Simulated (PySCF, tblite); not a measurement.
**C6H14BClO: geometry, infrared bands and NMR shifts**

Wanted: the infrared bands and NMR shifts of C6H14BClO (`CC(C)BO[C@@H](C)CCl`), by calculation.

Computed with tblite 0.8.0 and PySCF 2.14.0, with density-fitted response routines of our own, on a single molecule in the gas phase. Atoms count from 0, in the outputs and in this text.

## 1. Starting geometry

23 atoms, charge 0, multiplicity 1; geometry from: force field or distance geometry start.

Bonds of the start (Å): C0–C1 1.50, C1–C2 1.51, C1–B3 1.59, B3–O4 1.47, O4–C5 1.39, C5–C6 1.49, C5–C7 1.51, C7–Cl8 1.75, C0–H9 1.11, C0–H10 1.11, C0–H11 1.14, C1–H12 1.10, C2–H13 1.11, C2–H14 1.13, C2–H15 1.11, B3–H16 1.17, C5–H17 1.12, C6–H18 1.13, C6–H19 1.13, C6–H20 1.10, C7–H21 1.14, C7–H22 1.12.

## 2. Relaxing the molecule with GFN2-xTB

The job: settings as JSON, then the geometry in Å.

```
{"job": {"kind": "relax", "xc": "GFN2-xTB", "basis": "xTB"}, "charge": 0, "multiplicity": 1}
C     -2.444400    -1.102700     0.424700
C     -1.988300     0.146000    -0.259900
C     -2.653300     1.410000     0.236300
B     -0.428500     0.419600    -0.181200
O      0.541400    -0.612500     0.216400
C      1.794500    -0.059200    -0.019600
C      2.682900     0.040900     1.170700
C      2.394200    -0.839100    -1.164400
Cl     3.998600    -0.271600    -1.586500
H     -2.626100    -1.022400     1.518300
H     -1.816900    -1.967200     0.141800
H     -3.469400    -1.338600    -0.002700
H     -2.243900     0.063600    -1.329300
H     -3.703900     1.471900    -0.109100
H     -2.112800     2.242000    -0.308500
H     -2.531300     1.595000     1.327500
H     -0.040200     1.268900    -0.893000
H      1.608300     0.973200    -0.412600
H      3.191700    -0.924400     1.445600
H      3.548800     0.705900     0.881700
H      2.243100     0.506100     2.066100
H      1.639900    -0.762400    -2.009200
H      2.410900    -1.916200    -0.870100
```

Command:

```bash
OMP_NUM_THREADS=1 python probes_run.py task.json out
```

This one command runs all jobs of the session in turn.

The program printed:

```text
step      E/eV     max force
  0    -811.65788    4.171
  1    -812.28134    2.046
  2    -812.44989    1.836
  3    -812.54482    0.895
  4    -812.64782    0.582
  5    -812.67143    0.507
  6    -812.72229    0.444
  7    -812.74668    0.459
  8    -812.77937    0.479
  9    -812.80569    0.449
 10    -812.83007    0.395
 11    -812.84698    0.337
 12    -812.86145    0.306
 13    -812.87595    0.272
 14    -812.88944    0.244
 15    -812.90019    0.236
 16    -812.90948    0.193
 17    -812.91913    0.199
 18    -812.92887    0.200
 19    -812.93684    0.156
 20    -812.94263    0.182
 21    -812.94791    0.186
 22    -812.95421    0.180
 23    -812.96076    0.166
 24    -812.96631    0.145
 25    -812.97113    0.178
 26    -812.97658    0.164
 27    -812.98381    0.195
 28    -812.99294    0.208
 29    -813.00294    0.242
 30    -813.01311    0.256
 31    -813.02339    0.202
 32    -813.03312    0.202
 33    -813.04179    0.189
 34    -813.04948    0.216
 35    -813.05577    0.185
 36    -813.06049    0.143
 37    -813.06353    0.208
 38    -813.06751    0.124
 39    -813.07169    0.124
 40    -813.07499    0.109
 41    -813.07724    0.090
 42    -813.07877    0.088
 43    -813.08040    0.079
 44    -813.08227    0.095
 45    -813.08418    0.086
 46    -813.08592    0.098
 47    -813.08752    0.092
 48    -813.08923    0.101
 49    -813.09090    0.098
 50    -813.09215    0.067
 51    -813.09301    0.069
 52    -813.09373    0.061
 53    -813.09439    0.066
 54    -813.09490    0.042
 55    -813.09520    0.037
 56    -813.09542    0.031
 57    -813.09565    0.037
 58    -813.09587    0.036
 59    -813.09602    0.024
 60    -813.09616    0.025
 61    -813.09631    0.036
 62    -813.09649    0.035
 63    -813.09669    0.033
 64    -813.09686    0.030
 65    -813.09704    0.031
 66    -813.09725    0.030
 67    -813.09752    0.038
 68    -813.09782    0.036
 69    -813.09807    0.030
 70    -813.09824    0.032
 71    -813.09838    0.021
 72    -813.09850    0.027
 73    -813.09862    0.021
 74    -813.09872    0.029
 75    -813.09880    0.022
 76    -813.09888    0.020
 77    -813.09897    0.021
 78    -813.09905    0.023
 79    -813.09912    0.022
 80    -813.09919    0.016
 81    -813.09925    0.019
 82    -813.09931    0.015
 83    -813.09936    0.014
 84    -813.09939    0.012
 85    -813.09942    0.013
 86    -813.09945    0.012
 87    -813.09949    0.012
 88    -813.09951    0.008
```

Relaxation path: (not every step is listed)

| step | energy from step 0 (eV) | largest force (eV/Å) |
| --- | --- | --- |
| 0 | 0.0000 | 4.1707 |
| 1 | -0.6235 | 2.0463 |
| 2 | -0.7920 | 1.8358 |
| 3 | -0.8869 | 0.8945 |
| 4 | -0.9899 | 0.5820 |
| 5 | -1.0136 | 0.5074 |
| 6 | -1.0644 | 0.4441 |
| 7 | -1.0888 | 0.4591 |
| 8 | -1.1215 | 0.4786 |
| 15 | -1.2423 | 0.2361 |
| 22 | -1.2963 | 0.1796 |
| 29 | -1.3451 | 0.2421 |
| 36 | -1.4026 | 0.1432 |
| 43 | -1.4225 | 0.0789 |
| 50 | -1.4343 | 0.0674 |
| 57 | -1.4378 | 0.0374 |
| 64 | -1.4390 | 0.0302 |
| 71 | -1.4405 | 0.0212 |
| 78 | -1.4412 | 0.0227 |
| 83 | -1.4415 | 0.0137 |
| 84 | -1.4415 | 0.0122 |
| 85 | -1.4415 | 0.0135 |
| 86 | -1.4416 | 0.0123 |
| 87 | -1.4416 | 0.0122 |
| 88 | -1.4416 | 0.0079 |

Distances of close pairs at the start and the end, largest changes first:

| bond | before (Å) | after (Å) | change (Å) |
| --- | --- | --- | --- |
| B3–O4 | 1.471 | 1.329 | -0.142 |
| C0–H11 | 1.135 | 1.089 | -0.046 |
| C2–H14 | 1.132 | 1.087 | -0.045 |
| C7–H21 | 1.135 | 1.091 | -0.045 |
| C6–H19 | 1.129 | 1.086 | -0.043 |
| C6–H18 | 1.125 | 1.087 | -0.038 |
| C5–C6 | 1.489 | 1.525 | +0.036 |
| C0–C1 | 1.495 | 1.531 | +0.035 |

The next job starts from the end point, and lists it.

## 3. Harmonic vibrations with GFN2-xTB

The job: settings as JSON, then the geometry in Å.

```
{"job": {"kind": "ir", "xc": "GFN2-xTB", "basis": "xTB"}, "charge": 0, "multiplicity": 1}
C     -2.161113    -1.053322     0.467447
C     -1.979775     0.226739    -0.351926
C     -2.849738     1.347734     0.232388
B     -0.453238     0.678627    -0.498063
O      0.491153    -0.153434    -0.072302
C      1.879031     0.090329    -0.147651
C      2.499400    -0.109618     1.231169
C      2.450269    -0.892510    -1.173328
Cl     4.160648    -0.547907    -1.496657
H     -1.818494    -0.898230     1.487649
H     -1.581623    -1.864559     0.035364
H     -3.208543    -1.349744     0.497142
H     -2.357724     0.028065    -1.364039
H     -3.895166     1.045496     0.265237
H     -2.769874     2.249381    -0.369814
H     -2.531565     1.583947     1.245483
H     -0.175192     1.723230    -0.983495
H      2.063236     1.117134    -0.497860
H      2.256016    -1.102464     1.601813
H      3.578557    -0.000492     1.172681
H      2.104346     0.627646     1.924767
H      1.913801    -0.803167    -2.118666
H      2.380834    -1.915896    -0.804323
```

The program printed:

```text
mode    cm-1     km/mol
  1      14.6      0.14
  2      46.9      0.59
  3      61.2      0.14
  4      66.8      2.00
  5     115.5      1.49
  6     190.6      0.30
  7     196.1      2.48
  8     201.2      0.02
  9     230.0      0.04
 10     249.3      2.07
 11     305.3      0.83
 12     366.0      1.55
 13     373.0      2.68
 14     424.2      2.89
 15     470.2      3.56
 16     520.4      3.71
 17     758.1      9.61
 18     777.1     49.33
 19     823.8     35.90
 20     861.3      3.64
 21     903.7      2.99
 22     936.6      7.67
 23     944.4      8.96
 24     961.8      3.57
 25     993.3      0.89
 26    1032.5     36.72
 27    1055.8      4.57
 28    1085.0     75.68
 29    1102.9      1.52
 30    1132.7     25.40
 31    1150.5      2.13
 32    1182.3      4.61
 33    1187.7     10.36
 34    1230.4      2.95
 35    1278.5      5.05
 36    1303.1      1.24
 37    1308.3     20.46
 38    1318.1     18.24
 39    1330.8    400.96
 40    1396.9     17.28
 41    1403.4      1.29
 42    1417.5      2.00
 43    1435.0      3.30
 44    1472.7      4.01
 45    1488.5      3.68
 46    1498.6      0.37
 47    1503.2      2.22
 48    1508.9      4.34
 49    1512.6      4.65
 50    2494.6    177.10
 51    2868.4     45.88
 52    2895.5     50.82
 53    2981.8      5.17
 54    2987.6      3.52
 55    3010.8      6.68
 56    3015.0    105.88
 57    3028.4     18.48
 58    3037.3     61.94
 59    3038.8     41.06
 60    3043.9     12.98
 61    3046.4     37.75
 62    3051.3     16.46
 63    3053.5     21.55
```

The strongest bands and the atoms that carry them (share of the mass-weighted mode):

| cm⁻¹ | km/mol | atoms |
| --- | --- | --- |
| 777 | 49.3 | H16 41 %, B3 31 % |
| 1085 | 75.7 | H16 32 %, C5 12 %, O4 11 % |
| 1331 | 401.0 | B3 54 %, O4 32 % |
| 2495 | 177.1 | H16 93 % |
| 2868 | 45.9 | H17 93 % |
| 2896 | 50.8 | H12 93 % |
| 3015 | 105.9 | H13 61 %, H11 27 % |
| 3037 | 61.9 | H9 64 %, H15 15 % |

## 4. Nuclear shieldings: PBE0/pcSseg-1

Settings changed since step 3:

```diff
@@ -1,2 +1,2 @@
-{"job": {"kind": "ir", "xc": "GFN2-xTB", "basis": "xTB"}, "charge": 0, "multiplicity": 1}
+{"job": {"kind": "nmr", "xc": "PBE0", "basis": "pcSseg-1"}, "charge": 0, "multiplicity": 1}
 C     -2.161113    -1.053322     0.467447
```

Level: GIAO PBE0/pcSseg-1 NMR shielding, non-relativistic, gas phase.

The program printed:

```text
coarse grid: 18992 points
cycle   1  E = -796.6082343510  dE =  8.315e-01  |g| = 6.702e-01  |ddm| = 3.989e+00
cycle   2  E = -796.5275212709  dE =  8.071e-02  |g| = 9.483e-01  |ddm| = 1.297e+00
cycle   3  E = -796.7029564861  dE = -1.754e-01  |g| = 1.287e-01  |ddm| = 8.216e-01
cycle   4  E = -796.7059585463  dE = -3.002e-03  |g| = 4.095e-02  |ddm| = 1.239e-01
cycle   5  E = -796.7063084838  dE = -3.499e-04  |g| = 9.537e-03  |ddm| = 3.802e-02
cycle   6  E = -796.7063289821  dE = -2.050e-05  |g| = 2.701e-03  |ddm| = 1.034e-02
cycle   7  E = -796.7063306218  dE = -1.640e-06  |g| = 8.125e-04  |ddm| = 2.972e-03
final grid: 176624 points
cycle   8  E = -796.7701405427  dE = -5.890e-05  |g| = 1.295e-02  |ddm| = 3.239e-02
cycle   9  E = -796.7701114820  dE =  2.906e-05  |g| = 1.791e-02  |ddm| = 2.107e-02
cycle  10  E = -796.7701762770  dE = -6.479e-05  |g| = 2.050e-03  |ddm| = 1.234e-02
cycle  11  E = -796.7701770755  dE = -7.985e-07  |g| = 4.214e-04  |ddm| = 1.912e-03
cycle  12  E = -796.7701771099  dE = -3.439e-08  |g| = 9.586e-05  |ddm| = 4.390e-04
cycle  13  E = -796.7701771117  dE = -1.880e-09  |g| = 3.728e-05  |ddm| = 1.223e-04
cycle  14  E = -796.7701771121  dE = -3.251e-10  |g| = 7.059e-06  |ddm| = 3.504e-05
converged SCF energy = -796.7701771121

GIAO shielding tensors (ppm)
atom      isotropic    diamagn.    paramagn.     s11        s22        s33       span
  0 C      167.610     249.212     -81.603    156.530    162.644    183.655     27.125
  1 C      160.958     252.230     -91.271    142.737    165.916    174.222     31.484
  2 C      167.460     247.134     -79.674    152.094    163.209    187.078     34.985
  3 B       50.856     196.528    -145.672     10.355     54.282     87.932     77.577
  4 O      100.393     401.310    -300.918    -67.294     78.191    290.280    357.574
  5 C      102.672     238.742    -136.069     76.265     78.072    153.680     77.414
  6 C      164.523     247.024     -82.501    153.427    154.481    185.660     32.232
  7 C      132.505     246.529    -114.024    106.957    132.508    158.049     51.092
  8 Cl     881.802    1144.134    -262.332    739.568    829.371   1076.468    336.900
  9 H       31.060      33.088      -2.028     27.574     29.757     35.849      8.275
 10 H       30.381      33.185      -2.804     25.298     29.749     36.097     10.799
 11 H       30.922      30.862       0.060     26.343     28.943     37.480     11.138
 12 H       30.842      33.316      -2.474     26.604     29.673     36.250      9.646
 13 H       30.587      29.071       1.516     26.391     28.416     36.953     10.562
 14 H       30.265      29.888       0.378     25.888     27.858     37.050     11.162
 15 H       31.135      30.953       0.181     27.258     29.620     36.525      9.267
 16 H       26.284      33.704      -7.419     24.765     25.090     28.999      4.234
 17 H       27.505      30.548      -3.043     24.834     28.375     29.305      4.471
 18 H       30.457      30.256       0.201     27.680     28.187     35.505      7.825
 19 H       29.785      28.202       1.583     24.075     30.397     34.883     10.807
 20 H       30.370      30.298       0.072     26.529     28.126     36.456      9.927
 21 H       28.220      29.647      -1.427     22.120     29.138     33.402     11.282
 22 H       28.254      29.333      -1.079     23.256     28.318     33.188      9.933
```

Wall time 2.9 min (1 thread of Intel Xeon at 2.50GHz, shared host); peak memory 1 GiB.

The references, computed at this level on geometries of the same kind, shield at (ppm): 1H TMS 31.72, 13C TMS 186.9, 17O H2O 336.1, 11B BF3·OEt2 100.1, 35Cl HCl 950. Their shielding less the atom's gives the shift. The references are single molecules in the gas phase, so shifts against H2O, NH3, PH3, H3PO4 or CFCl3 are not on the usual liquid scales and can be off by tens of ppm. Atoms listed in one row are averaged.

| atoms | environment | σ (ppm) | δ (ppm) | δ scaled to CDCl3 |
| --- | --- | --- | --- | --- |
| C5 | sp3 CH bonded to O | 102.7 | 84.3 | 80.3 |
| C7 | sp3 CH2 bonded to Cl | 132.5 | 54.4 | 51.2 |
| C1 | sp3 CH bonded to B | 161.0 | 26.0 | 23.4 |
| C6 | methyl carbon | 164.5 | 22.4 | 19.9 |
| C2 | methyl carbon | 167.5 | 19.5 | 17.1 |
| C0 | methyl carbon | 167.6 | 19.3 | 16.9 |
| H16 | hydrogen on a boron bonded to C, O | 26.28 | 5.43 | – |
| H17 | hydrogen on an sp3 CH bonded to O | 27.50 | 4.21 | 4.08 |
| H21 | hydrogen on an sp3 CH2 bonded to Cl | 28.22 | 3.50 | 3.40 |
| H22 | hydrogen on an sp3 CH2 bonded to Cl | 28.25 | 3.46 | 3.37 |
| H18, H19, H20 | hydrogen on a methyl carbon | 30.20 | 1.51 | 1.53 |
| H13, H14, H15 | hydrogen on a methyl carbon | 30.66 | 1.05 | 1.10 |
| H9, H10, H11 | hydrogen on a methyl carbon | 30.79 | 0.93 | 0.98 |
| H12 | hydrogen on an sp3 CH bonded to B | 30.84 | 0.87 | 0.93 |
| B3 | boron bonded to C, O, H | 50.9 | 49.2 | – |
| O4 | oxygen bonded to C, B | 100.4 | 235.7 | – |
| Cl8 | chlorine bonded to C | 882 | 68 | – |

The scaled column applies a straight-line fit of computed shieldings to shifts measured in CDCl3, with any fitted terms for Cl, Br or S neighbours (root-mean-square error 0.16 ppm for H, 1.9 ppm for C).

Charges from the same density, by scheme (e):

| atoms | Mulliken | IAO | Hirshfeld | ESP fit |
| --- | --- | --- | --- | --- |
| C0 | -0.22 | -0.41 | -0.13 | -0.48 |
| C1 | -0.53 | -0.24 | -0.09 | 0.43 |
| C2 | -0.25 | -0.41 | -0.12 | -0.52 |
| B3 | 0.46 | 0.25 | 0.19 | 0.23 |
| O4 | -0.47 | -0.35 | -0.13 | -0.40 |
| C5 | -0.01 | 0.10 | 0.05 | 0.55 |
| C6 | -0.20 | -0.43 | -0.13 | -0.59 |
| C7 | -0.16 | -0.25 | -0.04 | -0.60 |
| Cl8 | -0.15 | -0.10 | -0.05 | -0.10 |

Mayer bond orders: C0–C1 1.05, C1–C2 1.04, C1–B3 0.93, B3–O4 1.25, O4–C5 0.82, C5–C6 1.04, C5–C7 0.98, C7–Cl8 0.99.

The fields below are evaluated on a grid from the run's orbitals.

Frontier orbitals at PBE0/pcSseg-1, with the share of their density that lies nearest to each atom:

| orbital | energy (eV) | lies on |
| --- | --- | --- |
| HOMO | -8.03 | C1 25 %; B3 18 %; H16 15 % |
| LUMO | -0.11 | B3 43 %; H16 14 %; O4 12 % |

ELF in a plane through or near 9 of the atoms.

Ten even steps from '0' (0.00) to '9' (1.00):
```
0000000000000000000000000000
0000000000000000000000000000
0000000000000000000000000000
0000000000000021000220000000
0000000002200486002895000000
0000000019940799206998100000
0000221039970699305996100000
0003563029960343314446751000
0015774014454610858219994000
0016884033586764957869995000
0015762036465652656318981000
0004530122138840498200100000
0001200252016601533761000000
0000000575000009955999200000
0000000253000049986999300000
0000000000000049952796000000
0000000000000005610120000000
0000000000000000000000000000
0000000000000000000000000000
0000000000000000000000000000
```
The map spans 13.7 Å across and 9.3 Å up, centred on the molecule. Atoms in the plane (x, y in Å): C0 (2.0, -1.4), C2 (3.0, 0.9), O4 (-0.5, -0.1), C5 (-1.8, 0.4), H10 (1.3, -2.1), H11 (3.0, -1.9), H13 (4.0, 0.4), H14 (3.1, 1.8), H17 (-1.9, 1.5).

log10 of the density (e/Å³) in the same plane.

Ten even steps from '0' (-4.0) to '9' (1.9):
```
0000000000000000000000000000
0000000000000000000000000000
0000000000001111111111000000
0000000011112222222332100000
0000011123332333333443210000
0001222234543455434665321000
0012333346654555445665432000
0123444456765566556776542100
0234555456766666666776643100
0234555557977766667666643100
0234555556667765676655542100
0123444555556655676544332000
0123334455445545677654321000
0001223444333345677764310000
0000012333322245666664310000
0000001222100234554443200000
0000000010000123333332100000
0000000000000012222211000000
0000000000000000000000000000
0000000000000000000000000000
```
The map spans 13.7 Å across and 9.3 Å up, centred on the molecule. Atoms in the plane (x, y in Å): C0 (2.0, -1.4), C2 (3.0, 0.9), O4 (-0.5, -0.1), C5 (-1.8, 0.4), H10 (1.3, -2.1), H11 (3.0, -1.9), H13 (4.0, 0.4), H14 (3.1, 1.8), H17 (-1.9, 1.5).

On the surface of density 0.002 e/bohr³ the electrostatic potential runs from -0.59 V near O4 to 1.05 V near B3.

## 5. Summary of results

| quantity | value |
| --- | --- |
| strongest single infrared mode (GFN2-xTB) | 1331 cm⁻¹, 401 km/mol |
| zero-point energy (GFN2-xTB) | 121.1 kcal/mol |
| 13C shifts against TMS (PBE0/pcSseg-1) | 84.3, 54.4, 26.0, 22.4, 19.5, 19.3 ppm |
| 1H shifts against TMS (PBE0/pcSseg-1, means over atoms taken as alike) | 5.43, 4.21, 3.50, 3.46, 1.51, 1.05, 0.93, 0.87 ppm |
| 11B shifts against BF3·OEt2 (PBE0/pcSseg-1) | 49.2 ppm |
| 17O shifts against H2O (PBE0/pcSseg-1) | 235.7 ppm |
| 35Cl shifts against HCl (PBE0/pcSseg-1) | 68 ppm |
| surface potential, least and greatest | -0.59 V and 1.05 V |

What this shows: Over 88 steps the energy fell by 1.442 eV; of the close pairs, B3–O4 changed most, 1.471 to 1.329 Å. No mode is imaginary among the 63: a minimum at this level. The strongest single mode, at 1331 cm⁻¹, moves mainly B3 and O4. Unscaled tight-binding wavenumbers are off by several per cent, some by more. Its intensities can rank the bands wrongly. C5 (sp3 CH bonded to O) lies farthest downfield among carbon, at 84.3 ppm; deshielded by the electronegative neighbour. At PBE0/pcSseg-1: The largest span, 358 ppm, is at O4, where the paramagnetic term is -301 ppm.
